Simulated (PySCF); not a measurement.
# C2H9N2PSi2: a tour of settings, part 2 of 2

PySCF 2.14.0. Atoms count from 0. Earlier steps stand in the parts before.

### 5 Spin-spin couplings: B97-2/3-21G

What the job is given:

```
{"job": {"kind": "j", "xc": "B97-2", "basis": "3-21G", "grid": 3}, "charge": 0, "multiplicity": 1}
C     -3.149192     0.498183    -0.373234
N     -1.916275    -0.200336    -0.643053
Si    -0.402904     0.282666    -0.010875
P      1.019365    -1.213094    -0.890546
Si     2.837271    -0.765372     0.303094
C      3.418935     0.919677    -0.248409
N      3.760561     1.956059    -0.596019
H     -3.333001     1.307123    -1.086759
H     -3.093404     0.930952     0.622296
H     -3.990943    -0.195480    -0.410237
H     -1.939303    -0.686670    -1.528180
H     -0.515538     0.211004     1.452361
H      0.105482     1.613325    -0.378575
H      0.633894    -2.273073    -0.095617
H      3.890347    -1.721436    -0.044986
H      2.667105    -0.654585     1.756559
```

Level: B97-2/3-21G indirect spin-spin coupling, non-relativistic, gas phase.

Log:

```text
coarse grid: 14752 points
cycle   1  E = -1105.4719554299  dE = -3.979e-02  |g| = 4.812e-01  |ddm| = 3.843e+00
cycle   2  E = -1105.3286352485  dE =  1.433e-01  |g| = 9.273e-01  |ddm| = 1.488e+00
cycle   3  E = -1105.5294665379  dE = -2.008e-01  |g| = 1.639e-01  |ddm| = 9.063e-01
cycle   4  E = -1105.5351413340  dE = -5.675e-03  |g| = 4.922e-02  |ddm| = 1.753e-01
cycle   5  E = -1105.5356492247  dE = -5.079e-04  |g| = 1.271e-02  |ddm| = 6.275e-02
cycle   6  E = -1105.5356928472  dE = -4.362e-05  |g| = 1.873e-03  |ddm| = 1.754e-02
cycle   7  E = -1105.5356940319  dE = -1.185e-06  |g| = 5.273e-04  |ddm| = 4.290e-03
final grid: 201856 points
cycle   8  E = -1105.5796851841  dE = -1.678e-05  |g| = 4.062e-03  |ddm| = 1.764e-02
cycle   9  E = -1105.5796832702  dE =  1.914e-06  |g| = 5.007e-03  |ddm| = 1.135e-02
cycle  10  E = -1105.5796897125  dE = -6.442e-06  |g| = 5.386e-04  |ddm| = 6.407e-03
cycle  11  E = -1105.5796897799  dE = -6.738e-08  |g| = 1.008e-04  |ddm| = 6.871e-04
cycle  12  E = -1105.5796897809  dE = -1.024e-09  |g| = 8.250e-05  |ddm| = 1.744e-04
cycle  13  E = -1105.5796897824  dE = -1.457e-09  |g| = 2.647e-05  |ddm| = 7.483e-05
cycle  14  E = -1105.5796897825  dE = -1.651e-10  |g| = 3.541e-06  |ddm| = 2.652e-05
converged SCF energy = -1105.5796897825

Indirect spin-spin couplings (Hz)
  i      j    bonds     total        FC       PSO       DSO        SD
  0 C    1 N    1     -7.288    -6.714    -0.132    -0.096    -0.348
  0 C    2 Si   2     -0.236    -0.435     0.144     0.025     0.030
  0 C    3 P    3      2.951     3.111    -0.141    -0.086     0.067
  0 C    4 Si   4     -0.236    -0.259    -0.015     0.033     0.005
  0 C    7 H    1     97.757    96.197     0.782     0.778         -
  0 C    8 H    1     95.841    94.247     0.776     0.818         -
  0 C    9 H    1     98.886    97.369     0.754     0.764         -
  0 C   10 H    2     -1.019    -0.937     0.292    -0.374         -
  0 C   11 H    3      0.337     0.373     0.011    -0.047         -
  0 C   12 H    3     -0.234    -0.145     0.027    -0.116         -
  0 C   13 H    4     -0.371    -0.252     0.038    -0.156         -
  0 C   14 H    5      0.236     0.388     0.039    -0.191         -
  1 N    2 Si   1     13.102    14.867    -1.968     0.049     0.154
  1 N    3 P    2     -9.177    -9.352     0.182    -0.010     0.002
  1 N    4 Si   3      2.386     2.389     0.005    -0.016     0.007
  1 N    7 H    2      0.547     0.615    -0.150     0.065     0.017
  1 N    8 H    2     -0.211    -0.036    -0.193     0.028    -0.010
  1 N    9 H    2     -0.401    -0.272    -0.186     0.054     0.003
  1 N   10 H    1    -55.187   -52.377    -2.265    -0.531    -0.014
  1 N   11 H    2     -5.252    -5.297    -0.018     0.052     0.010
  1 N   12 H    2     -0.895    -0.939    -0.081     0.125    -0.001
  1 N   13 H    3     -0.109    -0.067    -0.008    -0.037     0.003
  1 N   14 H    4     -1.023    -1.091    -0.022     0.092    -0.001
  1 N   15 H    4      0.179     0.129    -0.012     0.062     0.000
  2 Si   3 P    1     12.928    13.853     5.731    -0.114    -6.541
  2 Si   4 Si   2     -1.142    -1.194     0.063     0.012    -0.022
  2 Si   5 C    3     -0.126    -0.135     0.031    -0.030     0.009
  2 Si   7 H    3      0.362     0.329    -0.076     0.129    -0.021
  2 Si   8 H    3     -2.971    -2.951     0.011    -0.070     0.040
  2 Si   9 H    3     -7.049    -7.129    -0.152     0.296    -0.064
  2 Si  10 H    2     -2.129    -2.971     0.580     0.267    -0.006
  2 Si  11 H    1   -129.608  -129.795     0.921    -0.424    -0.310
  2 Si  12 H    1   -128.240  -128.494     1.040    -0.425    -0.362
  2 Si  13 H    2      4.243     4.090     0.195    -0.040    -0.002
  2 Si  14 H    3     -7.018    -7.255    -0.002     0.230     0.009
  2 Si  15 H    3     -2.258    -2.249     0.040    -0.078     0.028
  3 P    4 Si   1     21.850    20.518     7.439    -0.100    -6.007
  3 P    5 C    2      9.860     9.996     0.026     0.043    -0.205
  3 P    6 N    3     -0.225    -0.596     0.465     0.024    -0.118
  3 P    7 H    4     -0.495    -0.281     0.067    -0.282     0.002
  3 P    8 H    4     -0.570    -0.344     0.022    -0.340     0.091
  3 P   10 H    3      1.699     1.439     0.162     0.307    -0.210
  3 P   11 H    2     -2.433    -1.533    -0.510    -0.247    -0.143
  3 P   12 H    2     22.644    23.005    -0.197    -0.101    -0.063
  3 P   13 H    1    117.605   110.269     5.737     0.913     0.686
  3 P   14 H    2     19.402    19.574     0.129    -0.199    -0.103
  3 P   15 H    2     -2.184    -1.487    -0.207    -0.321    -0.169
  4 Si   5 C    1    -42.031   -42.434     1.115    -0.124    -0.588
  4 Si   6 N    2     -3.376    -3.619     0.002    -0.032     0.273
  4 Si  11 H    3     -1.749    -1.762     0.031    -0.060     0.041
  4 Si  12 H    3     -0.047    -0.036    -0.017    -0.037     0.043
  4 Si  13 H    2      3.853     3.717     0.207    -0.038    -0.033
  4 Si  14 H    1   -139.113  -139.355     0.886    -0.323    -0.321
  4 Si  15 H    1   -136.113  -136.285     0.823    -0.336    -0.314
  5 C    6 N    1     -8.704    -6.595     1.464    -0.026    -3.546
  5 C   12 H    4      0.165    -0.042    -0.104     0.311         -
  5 C   13 H    3      7.279     7.558     0.023    -0.301         -
  5 C   14 H    2     -2.704    -2.638    -0.030    -0.036         -
  5 C   15 H    2     -0.206    -0.168    -0.045     0.008         -
  6 N   14 H    3     -1.114    -1.241    -0.027     0.131     0.024
  6 N   15 H    3     -0.990    -1.109    -0.028     0.124     0.023
  7 H    8 H    2    -11.014    -9.811     1.043    -2.246         -
  7 H    9 H    2     -8.971    -7.680     1.111    -2.402         -
  7 H   10 H    3      0.294     0.818     0.326    -0.851         -
  7 H   11 H    4     -0.221     0.527     0.334    -1.082         -
  7 H   12 H    4      1.179     1.083    -0.077     0.173         -
  7 H   13 H    5     -0.389     0.230     0.272    -0.890         -
  7 H   14 H    6     -0.551    -0.015     0.148    -0.684         -
  7 H   15 H    6     -0.365     0.026     0.146    -0.537         -
  8 H    9 H    2    -12.239   -10.918     1.045    -2.365         -
  8 H   10 H    3      8.212    10.394     1.309    -3.491         -
  8 H   11 H    4      1.055     0.164    -0.417     1.308         -
  8 H   13 H    5     -0.355     0.003     0.135    -0.493         -
  8 H   14 H    6     -0.539     0.016     0.125    -0.680         -
  9 H   10 H    3      2.072     2.352     0.226    -0.506         -
  9 H   11 H    4     -0.225     0.299     0.296    -0.819         -
  9 H   12 H    4     -0.705     0.272     0.460    -1.437         -
  9 H   13 H    5     -0.182     0.003     0.114    -0.299         -
  9 H   14 H    6     -0.387     0.106     0.148    -0.641         -
  9 H   15 H    6     -0.339    -0.004     0.142    -0.476         -
 10 H   11 H    3      2.696     4.721     0.617    -2.643         -
 10 H   12 H    3     -2.660    -1.449     0.357    -1.568         -
 10 H   13 H    4      0.173    -0.091    -0.111     0.375         -
 10 H   14 H    5     -0.682    -0.062     0.115    -0.735         -
 10 H   15 H    5     -0.651     0.011     0.170    -0.831         -
 11 H   12 H    2     11.404    12.745     0.053    -1.393         -
 11 H   13 H    3      2.632     2.273    -0.136     0.495         -
 11 H   14 H    4     -1.139    -0.272     0.119    -0.986         -
 11 H   15 H    4      0.995     0.030    -0.229     1.193         -
 12 H   13 H    3      4.056     5.815     0.199    -1.958         -
 12 H   14 H    4     -1.275    -0.328     0.148    -1.095         -
 13 H   14 H    3     -0.181     0.051     0.001    -0.233         -
 13 H   15 H    3      2.467     2.280    -0.073     0.259         -
 14 H   15 H    2      1.299     3.010     0.187    -1.898         -
```

It took 24 s on 1 thread of Intel Xeon Platinum 8488C, shared host; peak memory 0.62 GiB.

This basis has no tight s functions, so the Fermi-contact terms are rough.

Key values: J(Si4,H14) -137.6 Hz, J(Si2,H11) -128.9 Hz, J(P3,H13) 117.6 Hz (means over like pairs).

### 6 Excited states and response: LDA/def2-SVP

The job, as its differences from that of step 5:

```diff
@@ -1,2 +1,2 @@
-{"job": {"kind": "j", "xc": "B97-2", "basis": "3-21G", "grid": 3}, "charge": 0, "multiplicity": 1}
+{"job": {"kind": "uv", "xc": "LDA", "basis": "def2-SVP", "nstates": 6, "ntriplets": 2, "tda": false, "scf": {"guess": "atom"}}, "charge": 0, "multiplicity": 1}
 C     -3.149192     0.498183    -0.373234
```

Level: TDDFT LDA/def2-SVP, vertical, gas phase, core orbitals frozen in the response.

Log:

```text
final grid: 128528 points
cycle   1  E = -1105.3229479103  dE =  1.521e+00  |g| = 1.390e+00  |ddm| = 4.388e+00
cycle   2  E = -1101.7971556019  dE =  3.526e+00  |g| = 3.240e+00  |ddm| = 7.849e+00
cycle   3  E = -1105.5546940127  dE = -3.758e+00  |g| = 8.763e-01  |ddm| = 7.671e+00
cycle   4  E = -1105.7730012464  dE = -2.183e-01  |g| = 4.173e-01  |ddm| = 1.393e+00
cycle   5  E = -1105.7776591045  dE = -4.658e-03  |g| = 4.126e-01  |ddm| = 6.600e-01
cycle   6  E = -1105.8145516250  dE = -3.689e-02  |g| = 7.538e-02  |ddm| = 3.470e-01
cycle   7  E = -1105.8161003268  dE = -1.549e-03  |g| = 1.531e-02  |ddm| = 9.221e-02
cycle   8  E = -1105.8161666973  dE = -6.637e-05  |g| = 3.985e-03  |ddm| = 2.469e-02
cycle   9  E = -1105.8161722397  dE = -5.542e-06  |g| = 1.141e-03  |ddm| = 7.482e-03
cycle  10  E = -1105.8161727034  dE = -4.637e-07  |g| = 2.916e-04  |ddm| = 2.488e-03
cycle  11  E = -1105.8161727360  dE = -3.266e-08  |g| = 1.068e-04  |ddm| = 6.633e-04
cycle  12  E = -1105.8161727391  dE = -3.042e-09  |g| = 3.790e-05  |ddm| = 1.984e-04
cycle  13  E = -1105.8161727396  dE = -5.061e-10  |g| = 8.981e-06  |ddm| = 6.472e-05
converged SCF energy = -1105.8161727396

Static polarisability (au): isotropic 106.029, principal 83.878 100.389 133.818

Singlet excitations
state   eV       nm        f      main configurations
  1   4.0470    306.4   0.00135   H->L 1.00
  2   4.2130    294.3   0.00013   H->L+1 0.99
  3   4.5931    269.9   0.00486   H->L+2 0.98
  4   4.9852    248.7   0.00232   H->L+3 0.99
  5   5.2296    237.1   0.01621   H-1->L 0.94
  6   5.3359    232.4   0.00232   H-1->L+1 0.97

Triplet excitations (Tamm-Dancoff, eV): 4.0313 4.1508
```

Wall time 14 s (1 thread of Intel Xeon Platinum 8488C, shared host); peak memory 0.51 GiB.

Key values: HOMO -5.59 eV, LUMO -1.56 eV; lowest singlet 4.05 eV.

### 7 Comparing the runs: electronic excitations

Excitations and ground-state properties, with basis size and wall time:

| run | lowest singlet (eV) | brightest (eV) | f | gap (eV) | α (Å³) | μ (D) | functions | time |
| --- | --- | --- | --- | --- | --- | --- | --- | --- |
| KT2/def2-SVPD in acetonitrile | 3.90 | 4.96 | 0.027 | 3.89 | 25.39 | 5.56 | 224 | 34 s |
| LDA/def2-SVP | 4.05 | 5.23 | 0.016 | 4.04 | 15.71 | 4.22 | 155 | 14 s |

### 8 Comparing the runs: spin-spin couplings

Couplings (Hz), each a mean over the pairs like the one named, with basis size and wall time:

| run | Si4–H14 | Si2–H11 | P3–H13 | C0–H7 | N1–H10 | Si4–C5 | P3–Si4 | functions | time |
| --- | --- | --- | --- | --- | --- | --- | --- | --- | --- |
| X3LYP/3-21G | -139.3 | -130.1 | 115.8 | 103.9 | -58.1 | -38.4 | 31.7 | 93 | 22 s |
| B97-2/3-21G | -137.6 | -128.9 | 117.6 | 97.5 | -55.2 | -42.0 | 21.9 | 93 | 24 s |

### 9 Summary of results

What follows sums up all 2 parts.

| quantity | value |
| --- | --- |
| lowest singlet (KT2/def2-SVPD) | 3.90 eV (318 nm), f = 0.003 |
| brightest single state of those computed | state 5, 4.96 eV, f = 0.027 |
| lowest triplet | 3.87 eV |
| largest coupling of the table (X3LYP/3-21G) | 1J(Si,H) Si4–H14, -139.3 Hz (mean over like pairs) |
| range of the lowest singlet | 3.90 to 4.05 eV |
| range of J(Si4,H14), mean over like pairs | -139.3 to -137.6 Hz |
| property runs in this session | 5, of which 1 failed and 0 gave unsound results |

In words: Single values in the summary come from the first sound run of each kind (KT2/def2-SVPD; X3LYP/3-21G), which need not be the best level. The lowest singlet, at 3.90 eV, is HOMO→LUMO 1.00 and is weak; of the 6 states computed, the strongest absorption comes from state 5 at 4.96 eV. The lowest triplet lies 0.02 eV below the lowest singlet (triplets in Tamm-Dancoff, singlets in full TDDFT). The lowest singlet moves an electron between orbitals on different atoms, a charge-transfer state, which KT2 without long-range exact exchange places too low; its energy and rank are unsure. The basis of X3LYP/3-21G has no polarisation functions, so its couplings are far from converged. In the run at X3LYP/3-21G, the largest coupling of the table is Si4–H14 (mean over like pairs), -139.3 Hz, of which the Fermi-contact term gives -139.6 Hz. Couplings across rotatable bonds belong to this one conformer; where others are populated, the observed values are averages. The lowest singlet runs from 3.90 eV (KT2/def2-SVPD in acetonitrile) to 4.05 eV (LDA/def2-SVP), while the orbital gap spans 3.89 to 4.04 eV. The lowest state need not be the same one in every run. The coupling Si4–H14, as a mean over pairs of its kind, runs from -139.3 Hz (X3LYP/3-21G) to -137.6 Hz (B97-2/3-21G). Couplings from bases without tight functions are rough.
